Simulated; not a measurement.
**C3H7FSi: geometry optimisation**

The task: find the minimum of C3H7FSi nearest to the start.

The runs use an electronic-structure code; RKS PBE0-D4/def2-SVP.

### Step 1. The starting structure

SMILES `C[Si]1(F)CC1`, 12 atoms, charge 0, spin multiplicity 1.

Atoms are counted from 1 here; the program's logs count them from 0.

Bond lengths: C1–Si2 1.865 Å, C1–H6 1.109 Å, C1–H7 1.108 Å, C1–H8 1.108 Å, Si2–F3 1.646 Å, Si2–C4 1.847 Å, Si2–C5 1.847 Å, C4–C5 1.585 Å, C4–H9 1.105 Å, C4–H10 1.104 Å, C5–H11 1.105 Å, C5–H12 1.104 Å. Angles: Si2–C1–H6 111.1°, Si2–C1–H7 111.2°, Si2–C1–H8 109.4°, H6–C1–H7 108.2°, H6–C1–H8 108.4°, H7–C1–H8 108.5°, C1–Si2–F3 110.5°, C1–Si2–C4 124.6°, C1–Si2–C5 124.7°, F3–Si2–C4 117.3°, F3–Si2–C5 117.3°, C4–Si2–C5 50.8°, Si2–C4–C5 64.6°, Si2–C4–H9 120.9°, Si2–C4–H10 119.9°, C5–C4–H9 116.5°, C5–C4–H10 115.2°, H9–C4–H10 111.8° and more.

Coordinates:

```xyz
12
charge 0, multiplicity 1
C    -1.16352   -0.90699    1.20848
Si    0.39349   -0.35869    0.34102
F     1.70830   -1.10879    0.98707
C     0.65018    1.31722   -0.39242
C     0.48923    0.13537   -1.43632
H    -1.12740   -0.65941    2.28846
H    -1.31431   -2.00060    1.10829
H    -2.03573   -0.38993    0.76056
H    -0.15584    2.07262   -0.37590
H     1.65022    1.78465   -0.36078
H    -0.41246    0.16430   -2.07373
H     1.39484   -0.10484   -2.02072
```

### Step 2. Relaxation

Input file input.yaml:

```yaml
crystal:
  periodic: [false, false, false]
  atoms:
    - { symbol: C, position_ang: [-1.163523, -0.906992, 1.20848] }
    - { symbol: Si, position_ang: [0.393491, -0.35869, 0.341018] }
    - { symbol: F, position_ang: [1.708305, -1.108793, 0.987074] }
    - { symbol: C, position_ang: [0.650182, 1.317216, -0.39242] }
    - { symbol: C, position_ang: [0.489226, 0.135366, -1.436324] }
    - { symbol: H, position_ang: [-1.127396, -0.659408, 2.288462] }
    - { symbol: H, position_ang: [-1.314314, -2.000604, 1.108288] }
    - { symbol: H, position_ang: [-2.035731, -0.38993, 0.760556] }
    - { symbol: H, position_ang: [-0.155835, 2.072625, -0.375903] }
    - { symbol: H, position_ang: [1.650217, 1.784649, -0.360782] }
    - { symbol: H, position_ang: [-0.412463, 0.164303, -2.073727] }
    - { symbol: H, position_ang: [1.394842, -0.104842, -2.020723] }
basis:
  gaussian: { orbitals: def2-SVP }
hamiltonian:
  xc: pbe0
  dispersion: d4
output:
  forces: true
relax:
  f_tol: 0.003
  max_steps: 120
```

Launch:

```
$ dft run input.yaml --threads 1 --pin off --max-ram 2560MiB --backend cpu --events-out ev --progress --plain --runs-dir out
```

The program printed, cut to the lines that bear on the results:

```text
Warning: RAYON_NUM_THREADS=1 ignored (pool sized by the plan → 1); use --threads N
[...]
Functional definition: PBE0
[...]
1182 factors; integrals over basis functions are off by at most 4.1e-4 eV
[...]
mean field -13803.81745299 eV, -507.2809348337 hartree, gradient 1.2e-5 eV, S^2 0.000000; 0 other end points of the search recorded, 0 dependent functions left out
[...]
reference -13803.81748139 eV, -507.2809358776 hartree; 24, 24 occupied and 85, 85 virtual orbitals, 1182 factors
relax step   1: F+E_penalty+E_count = -13804.01239513 eV  Δ(F+E_penalty+E_count) = +0.000e0 eV  max|allowed force component| = 4.307e-1 eV/Å  Δτ_max = 0.0000 Å  (26 SCF iters, accepted)
[...]
relax step   4: F+E_penalty+E_count = -13804.03174032 eV  Δ(F+E_penalty+E_count) = -5.763e-5 eV  max|allowed force component| = 5.099e-3 eV/Å  Δτ_max = 0.0039 Å  (20 SCF iters, accepted)
[...]
relax step   5: F+E_penalty+E_count = -13804.03174591 eV  Δ(F+E_penalty+E_count) = -5.596e-6 eV  max|allowed force component| = 2.597e-3 eV/Å  Δτ_max = 0.0007 Å  (18 SCF iters, accepted)
1182 factors; integrals over basis functions are off by at most 4.0e-4 eV
mean field -13803.83597253 eV, -507.2816154143 hartree, gradient 1.7e-5 eV, S^2 0.000000; 1 other end points of the search recorded, 0 dependent functions left out
[...]
reference -13803.83600086 eV, -507.2816164556 hartree; 24, 24 occupied and 85, 85 virtual orbitals, 1182 factors
Total energy: -13804.03177425 eV, -507.2888109949 hartree
Atom 0 at    -1.156579    -0.902089     1.201978 Å, force     0.000636     0.000695    -0.000914 eV/Å
Atom 1 at     0.386679    -0.352887     0.337675 Å, force    -0.002342     0.001352    -0.001537 eV/Å
Atom 2 at     1.686275    -1.098394     0.978463 Å, force     0.000867    -0.000431     0.000924 eV/Å
Atom 3 at     0.648007     1.308806    -0.388931 Å, force    -0.002091    -0.000761     0.000457 eV/Å
Atom 4 at     0.486784     0.133735    -1.426025 Å, force     0.002597    -0.001054     0.001331 eV/Å
Atom 5 at    -1.116638    -0.658323     2.274348 Å, force     0.000130    -0.000286     0.000062 eV/Å
Atom 6 at    -1.300688    -1.988369     1.100918 Å, force     0.000304    -0.000091     0.000117 eV/Å
Atom 7 at    -2.026990    -0.393004     0.761476 Å, force    -0.000214    -0.000477     0.000578 eV/Å
Atom 8 at    -0.149933     2.061073    -0.383532 Å, force     0.001222     0.001268     0.000115 eV/Å
Atom 9 at     1.641816     1.770755    -0.356875 Å, force     0.000043     0.000056     0.000341 eV/Å
Atom 10 at    -0.408163     0.166044    -2.058944 Å, force    -0.000123    -0.000038    -0.000090 eV/Å
Atom 11 at     1.386431    -0.102448    -2.006551 Å, force    -0.001028    -0.000233    -0.001385 eV/Å
Dipole moment:    -0.373790     0.060006    -0.009322 e Å
```

It took 21 s on 1 thread of Intel Xeon Platinum 8488C (Sapphire Rapids), shared host; peak memory 0.26 GiB.

Relaxation path:

```
step  energy from step 1 (eV)  largest force component (eV/Å)
   1                   0.0000                          0.4307
   2                  -0.0159                          0.2403
   3                  -0.0193                          0.0208
   4                  -0.0193                          0.0051
   5                  -0.0194                          0.0026
```

Distances of close pairs at the start and the end, largest changes first:

```
  bond  before (Å)  after (Å)  change (Å)
Si2–F3       1.646      1.630      -0.016
Si2–C4       1.847      1.832      -0.015
Si2–C5       1.847      1.832      -0.015
C1–Si2       1.865      1.852      -0.013
 C4–C5       1.585      1.576      -0.010
 C4–H9       1.105      1.097      -0.008
 C1–H6       1.109      1.100      -0.008
 C1–H8       1.108      1.100      -0.008
```

### Step 3. What came out

| quantity | value |
| --- | --- |
| energy gained | 0.0194 eV |
| root mean square move | 0.016 Å |
| dipole moment | 1.82 D |

What this shows: Bond lengths: C1–Si2 1.852 Å, C1–H6 1.100 Å, C1–H7 1.100 Å, C1–H8 1.100 Å, Si2–F3 1.630 Å, Si2–C4 1.832 Å, Si2–C5 1.832 Å, C4–C5 1.576 Å, C4–H9 1.097 Å, C4–H10 1.096 Å, C5–H11 1.097 Å, C5–H12 1.096 Å. Angles: Si2–C1–H6 111.0°, Si2–C1–H7 111.0°, Si2–C1–H8 109.6°, H6–C1–H7 108.2°, H6–C1–H8 108.4°, H7–C1–H8 108.4°, C1–Si2–F3 110.2°, C1–Si2–C4 124.9°, C1–Si2–C5 125.0°, F3–Si2–C4 117.2°, F3–Si2–C5 117.2°, C4–Si2–C5 50.9°, Si2–C4–C5 64.5°, Si2–C4–H9 121.1°, Si2–C4–H10 120.0°, C5–C4–H9 116.1°, C5–C4–H10 115.2°, H9–C4–H10 111.7° and more. No frequencies were computed here.
